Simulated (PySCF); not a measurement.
# CrH6O3 (+3): ligand-field states, part 2 of 2

PySCF 2.14.0. Atoms count from 0. The steps go on from the part before.

### 5 Ligand-field states: state-averaged CASSCF (pyramidal angle at 105°)

What the job is given:

```
{"job": {"kind": "lf", "basis": {"metal": "x2c-TZVPall", "ligand": "x2c-SVPall"}, "nevpt": true, "reuse": true}, "charge": 3, "metal": "Cr", "open_shell": "d3"}
Cr     0.000000     0.000000     0.000000
O      1.733837     0.000000    -0.464580
H      2.289244     0.775000    -0.613401
H      2.289244    -0.775000    -0.613401
O     -0.866918     1.501547    -0.464580
H     -1.815792     1.595044    -0.613401
H     -0.473452     2.370044    -0.613401
O     -0.866918    -1.501547    -0.464580
H     -0.473452    -2.370044    -0.613401
H     -1.815792    -1.595044    -0.613401
```

With the program's defaults for keys left out, this is: state-averaged CASSCF of the metal d shell, SC-NEVPT2 on the averaged canonical orbitals, state-interaction spin-orbit coupling.

Output:

```text
basis functions 120, electrons 51, active (3e, 5o)
start from the orbitals of the previous structure
stage 1: DIIS on the effective Fock matrix, level shift 0.30
cycle   1  E = -1275.5041314288  dE = -1.276e+03  max|g| = 1.212e+00
cycle   2  E = -1276.2378604247  dE = -7.337e-01  max|g| = 2.507e-01
cycle   3  E = -1276.2958674172  dE = -5.801e-02  max|g| = 8.760e-02
cycle   4  E = -1276.3003942086  dE = -4.527e-03  max|g| = 5.156e-02
cycle   5  E = -1276.3026799130  dE = -2.286e-03  max|g| = 4.583e-02
cycle   6  E = -1276.3052002880  dE = -2.520e-03  max|g| = 1.058e-02
cycle   7  E = -1276.3053653902  dE = -1.651e-04  max|g| = 8.998e-03
cycle   8  E = -1276.3054535289  dE = -8.814e-05  max|g| = 3.253e-03
cycle   9  E = -1276.3054678503  dE = -1.432e-05  max|g| = 3.969e-03
cycle  10  E = -1276.3054728845  dE = -5.034e-06  max|g| = 2.457e-03
cycle  11  E = -1276.3054728365  dE =  4.802e-08  max|g| = 2.199e-03
cycle  12  E = -1276.3054714590  dE =  1.377e-06  max|g| = 2.830e-03
cycle  13  E = -1276.3054707134  dE =  7.456e-07  max|g| = 3.154e-03
cycle  14  E = -1276.3054704309  dE =  2.825e-07  max|g| = 3.279e-03
cycle  15  E = -1276.3054702160  dE =  2.149e-07  max|g| = 3.372e-03
cycle  16  E = -1276.3054695484  dE =  6.676e-07  max|g| = 3.468e-03
cycle  17  E = -1276.3054686813  dE =  8.671e-07  max|g| = 3.619e-03
cycle  18  E = -1276.3054666827  dE =  1.999e-06  max|g| = 3.831e-03
cycle  19  E = -1276.3054685394  dE = -1.857e-06  max|g| = 3.347e-03
cycle  20  E = -1276.3054681149  dE =  4.245e-07  max|g| = 3.224e-03
cycle  21  E = -1276.3054641599  dE =  3.955e-06  max|g| = 3.673e-03
cycle  22  E = -1276.3054574533  dE =  6.707e-06  max|g| = 4.963e-03
cycle  23  E = -1276.3054459674  dE =  1.149e-05  max|g| = 6.646e-03
cycle  24  E = -1276.3054287846  dE =  1.718e-05  max|g| = 8.684e-03
cycle  25  E = -1276.3053983873  dE =  3.040e-05  max|g| = 1.150e-02
cycle  26  E = -1276.3053523725  dE =  4.601e-05  max|g| = 1.458e-02
stage 2: quasi-Newton rotations from the point of smallest gradient
cycle  28  E = -1276.3054784210  dE = -5.585e-06  max|g| = 9.100e-04
cycle  29  E = -1276.3054794842  dE = -1.063e-06  max|g| = 4.513e-04
cycle  30  E = -1276.3054796256  dE = -1.414e-07  max|g| = 6.032e-05
cycle  31  E = -1276.3054796304  dE = -4.792e-09  max|g| = 1.200e-05
cycle  32  E = -1276.3054796307  dE = -3.076e-10  max|g| = 5.262e-06
converged average energy = -1276.3054796307

 mult deg   label        CASSCF/cm-1   NEVPT2/cm-1
   4   1   4A2                 0.0           0.0
   4   2   4E               6633.8        7827.7
   4   1   4A1              7124.2        7850.0
   4   2   4E              10285.0       11296.7
   2   2   2E              17035.3       15801.7
   4   1   4A2             14994.5       16216.6
   2   1   2A2             17680.1       16308.4
   2   2   2E              19157.3       17514.9
   4   1   4A2             20197.3       18405.5
   2   2   2E              22367.2       20798.7
   2   1   2A1             21722.2       21059.7
   2   1   2A1             23830.9       23146.9
   2   2   2E              24539.0       23689.7
   2   1   2A1             27161.6       25636.1
   4   2   4E              27450.3       25914.2
   2   2   2E              27336.5       26082.8
   2   1   2A2             27336.6       26495.1
   2   2   2E              27889.3       26781.5
   2   2   2E              28851.7       27529.5
   2   1   2A2             29465.7       28917.2
   2   1   2A2             31850.9       30745.8
   2   2   2E              34283.5       32433.5
   2   1   2A1             34975.3       32727.8
   2   2   2E              34817.0       34099.5
   2   2   2E              38046.0       37313.1
   2   1   2A2             44161.8       40351.8
   2   2   2E              44646.0       41242.9
   2   1   2A1             46363.3       42144.2
   2   2   2E              45734.2       42171.2
   2   1   2A2             47167.0       43681.4
   2   1   2A1             63006.3       55935.0
   2   2   2E              64388.0       57078.3
   2   2   2E              71512.5       64279.2

spin-orbit levels / cm-1
      0.00  x2  4A2 1.00
      5.89  x2  4A2 1.00
   7721.20  x2  4E 0.76 4A1 0.24
   7728.31  x2  4E 0.67 4A1 0.33
   7731.90  x2  4E 0.71 4A1 0.29
   7899.50  x2  4E 0.95 4A1 0.05
   7925.05  x2  4A1 0.67 4E 0.33
   8024.19  x2  4E 0.57 4A1 0.42
  11297.67  x2  4E 1.00
  11312.50  x2  4E 0.99
  11320.21  x2  4E 0.99
  11339.20  x2  4E 0.99
  15766.03  x2  2E 0.99
  15856.10  x2  2E 0.99
  16237.70  x2  4A2 0.99
  16241.33  x2  4A2 0.98
  16316.69  x2  2A2 0.97
  17484.32  x2  2E 0.98
  17574.84  x2  2E 0.96
  18417.88  x2  4A2 0.99
  18424.97  x2  4A2 0.97
  20786.27  x2  2E 0.99
  20854.45  x2  2E 0.97
  21111.48  x2  2A1 0.97
  23160.92  x2  2A1 0.99
  23618.28  x2  2E 0.99
  23812.76  x2  2E 0.99
  25613.02  x2  2A1 0.83 4E 0.11 2E 0.03
  25746.79  x2  4E 0.80 2A1 0.12 2A2 0.07
  25824.37  x2  4E 0.86 2E 0.10
```

Wall time 5.6 s (1 thread of Intel Xeon Platinum 8488C, shared host); peak memory 0.3 GiB.

Key values:

| quantity | value |
| --- | --- |
| spin-orbit constant ζ | 248 cm⁻¹ |

Powder susceptibility:

| T (K) | χT (cm³ K/mol) | μ(eff) |
| --- | --- | --- |
| 2 | 1.358 | 3.29 |
| 20 | 1.744 | 3.73 |
| 100 | 1.771 | 3.76 |
| 300 | 1.808 | 3.80 |

### 6 Ligand-field states: state-averaged CASSCF (pyramidal angle at 110°)

What the job is given:

```
{"job": {"kind": "lf", "basis": {"metal": "x2c-TZVPall", "ligand": "x2c-SVPall"}, "nevpt": true, "reuse": true}, "charge": 3, "metal": "Cr", "open_shell": "d3"}
Cr     0.000000     0.000000     0.000000
O      1.686748     0.000000    -0.613926
H      2.227072     0.775000    -0.810588
H      2.227072    -0.775000    -0.810588
O     -0.843374     1.460767    -0.613926
H     -1.784705     1.541201    -0.810588
H     -0.442366     2.316201    -0.810588
O     -0.843374    -1.460767    -0.613926
H     -0.442366    -2.316201    -0.810588
H     -1.784705    -1.541201    -0.810588
```

With the program's defaults for keys left out, this is: state-averaged CASSCF of the metal d shell, SC-NEVPT2 on the averaged canonical orbitals, state-interaction spin-orbit coupling.

Output:

```text
basis functions 120, electrons 51, active (3e, 5o)
start from the orbitals of the previous structure
stage 1: DIIS on the effective Fock matrix, level shift 0.30
cycle   1  E = -1275.4604660297  dE = -1.275e+03  max|g| = 1.167e+00
cycle   2  E = -1276.2332463243  dE = -7.728e-01  max|g| = 2.836e-01
cycle   3  E = -1276.2920940059  dE = -5.885e-02  max|g| = 8.329e-02
cycle   4  E = -1276.2964725659  dE = -4.379e-03  max|g| = 5.131e-02
cycle   5  E = -1276.2987742216  dE = -2.302e-03  max|g| = 3.548e-02
cycle   6  E = -1276.3013443913  dE = -2.570e-03  max|g| = 1.071e-02
cycle   7  E = -1276.3015109697  dE = -1.666e-04  max|g| = 1.053e-02
cycle   8  E = -1276.3016160599  dE = -1.051e-04  max|g| = 3.701e-03
cycle   9  E = -1276.3016345089  dE = -1.845e-05  max|g| = 3.953e-03
cycle  10  E = -1276.3016398056  dE = -5.297e-06  max|g| = 2.214e-03
cycle  11  E = -1276.3016392943  dE =  5.113e-07  max|g| = 2.961e-03
cycle  12  E = -1276.3016370663  dE =  2.228e-06  max|g| = 3.616e-03
cycle  13  E = -1276.3016352683  dE =  1.798e-06  max|g| = 4.041e-03
cycle  14  E = -1276.3016338719  dE =  1.396e-06  max|g| = 4.281e-03
cycle  15  E = -1276.3016321062  dE =  1.766e-06  max|g| = 4.513e-03
cycle  16  E = -1276.3016302822  dE =  1.824e-06  max|g| = 4.711e-03
cycle  17  E = -1276.3016275623  dE =  2.720e-06  max|g| = 4.979e-03
cycle  18  E = -1276.3016236049  dE =  3.957e-06  max|g| = 4.959e-03
cycle  19  E = -1276.3016246607  dE = -1.056e-06  max|g| = 4.738e-03
cycle  20  E = -1276.3016186542  dE =  6.007e-06  max|g| = 6.458e-03
cycle  21  E = -1276.3016065299  dE =  1.212e-05  max|g| = 7.866e-03
cycle  22  E = -1276.3015872456  dE =  1.928e-05  max|g| = 9.674e-03
cycle  23  E = -1276.3015545907  dE =  3.265e-05  max|g| = 1.217e-02
cycle  24  E = -1276.3015045877  dE =  5.000e-05  max|g| = 1.514e-02
cycle  25  E = -1276.3014126830  dE =  9.190e-05  max|g| = 1.943e-02
cycle  26  E = -1276.3012757279  dE =  1.370e-04  max|g| = 2.415e-02
stage 2: quasi-Newton rotations from the point of smallest gradient
cycle  28  E = -1276.3016480921  dE = -8.286e-06  max|g| = 7.702e-04
cycle  29  E = -1276.3016494117  dE = -1.320e-06  max|g| = 2.060e-04
cycle  30  E = -1276.3016494603  dE = -4.860e-08  max|g| = 1.077e-04
cycle  31  E = -1276.3016494773  dE = -1.702e-08  max|g| = 1.287e-05
cycle  32  E = -1276.3016494778  dE = -4.686e-10  max|g| = 7.808e-06
converged average energy = -1276.3016494778

 mult deg   label        CASSCF/cm-1   NEVPT2/cm-1
   4   1   4A2                 0.0           0.0
   4   2   4E               8191.8        9240.3
   4   1   4A1              8917.0        9819.8
   4   2   4E              12740.9       13824.4
   2   2   2E              17455.8       15885.0
   2   1   2A2             18272.4       16819.3
   2   2   2E              19623.9       17857.0
   4   1   4A2             18470.3       20182.9
   4   1   4A2             22306.6       20497.3
   2   2   2E              23608.9       22024.2
   2   1   2A1             23620.8       22869.2
   2   1   2A1             25796.6       25274.1
   2   2   2E              26454.3       25576.2
   2   1   2A1             27603.6       25903.5
   4   2   4E              28831.3       27351.8
   2   1   2A2             28671.6       27760.1
   2   2   2E              28887.4       27824.6
   2   2   2E              30048.8       28582.6
   2   2   2E              31528.0       30529.4
   2   1   2A2             32428.0       31591.5
   2   1   2A2             35116.7       34750.7
   2   1   2A1             37178.5       35237.7
   2   2   2E              36613.9       35393.2
   2   2   2E              37212.2       36778.4
   2   2   2E              41537.4       40520.9
   2   1   2A2             45346.4       41545.3
   2   2   2E              46100.7       42782.6
   2   1   2A1             47196.3       42955.5
   2   2   2E              48272.2       44866.4
   2   1   2A2             48941.9       45572.9
   2   2   2E              66697.2       59543.1
   2   1   2A1             66475.3       59693.4
   2   2   2E              72172.5       64973.0

spin-orbit levels / cm-1
      0.00  x2  4A2 1.00
      4.02  x2  4A2 1.00
   9182.20  x2  4E 0.99
   9209.89  x2  4E 0.98
   9238.69  x2  4E 0.96 4A1 0.04
   9287.54  x2  4E 0.99
   9835.47  x2  4A1 0.98
   9855.35  x2  4A1 0.95 4E 0.05
  13787.11  x2  4E 1.00
  13816.21  x2  4E 0.99
  13849.58  x2  4E 0.99
  13887.60  x2  4E 0.99
  15880.56  x2  2E 0.99
  15920.41  x2  2E 0.99
  16831.41  x2  2A2 0.99
  17852.65  x2  2E 0.98
  17906.00  x2  2E 0.98
  20195.83  x2  4A2 0.99
  20202.84  x2  4A2 0.99
  20491.95  x2  4A2 0.99
  20500.93  x2  4A2 0.99
  22015.35  x2  2E 0.98
  22085.78  x2  2E 0.99
  22916.10  x2  2A1 0.99
  25283.51  x2  2A1 0.99
  25514.08  x2  2E 0.96
  25665.15  x2  2E 0.99
  25929.15  x2  2A1 0.96
  27154.52  x2  4E 0.85 2A2 0.13
  27276.73  x2  4E 0.93 2E 0.06
```

Run time: 5.7 s. Hardware: 1 thread of Intel Xeon Platinum 8488C, shared host; peak memory 0.29 GiB.

From this job:

| quantity | value |
| --- | --- |
| spin-orbit constant ζ | 249 cm⁻¹ |

Powder susceptibility:

| T (K) | χT (cm³ K/mol) | μ(eff) |
| --- | --- | --- |
| 2 | 1.494 | 3.46 |
| 20 | 1.769 | 3.76 |
| 100 | 1.786 | 3.78 |
| 300 | 1.818 | 3.81 |

### 7 Ligand field across the series

From the NEVPT2 states (cm⁻¹; the spread is that of the fitted one-electron ligand-field levels):

| step | setting | ground state | next state | orbital spread | Racah B | ζ | μ(eff), 300 K |
| --- | --- | --- | --- | --- | --- | --- | --- |
| 2 | as given | 4A2' | 4A1'' at 668 | 8308 | 859 | 245 | 3.67 |
| 3 | pyramidal angle at 95 | 4A2 | 4A1 at 3198 | 8248 | 864 | 245 | 3.73 |
| 4 | pyramidal angle at 100 | 4A2 | 4A1 at 5643 | 8296 | 865 | 246 | 3.78 |
| 5 | pyramidal angle at 105 | 4A2 | 4E at 7828 | 8750 | 858 | 248 | 3.80 |
| 6 | pyramidal angle at 110 | 4A2 | 4E at 9240 | 9872 | 851 | 249 | 3.81 |

### 8 Results

The summary covers parts 1 to 2.

```
                                                                 quantity       value
                    spin-orbit constant ζ (step 2, state-averaged CASSCF)    245 cm⁻¹
ground multiplicity, μ(eff) at 300 K (step 2, 3 donors at 1.79 to 1.80 Å)  4, 3.67 μB
        ground multiplicity, μ(eff) at 300 K (step 3, 3 donors at 1.79 Å)  4, 3.73 μB
        ground multiplicity, μ(eff) at 300 K (step 4, 3 donors at 1.79 Å)  4, 3.78 μB
ground multiplicity, μ(eff) at 300 K (step 5, 3 donors at 1.79 to 1.80 Å)  4, 3.80 μB
ground multiplicity, μ(eff) at 300 K (step 6, 3 donors at 1.79 to 1.80 Å)  4, 3.81 μB
```

What this shows: In step 2, χT goes from 1.03 at 2 K to 1.68 cm³ K/mol at 300 K, as higher levels fill or mix in. The spread of the ligand-field levels runs from 8248 cm⁻¹ (pyramidal angle at 95) to 9872 cm⁻¹ (pyramidal angle at 110); μ(eff) at 300 K: 3.67 to 3.81 μB.
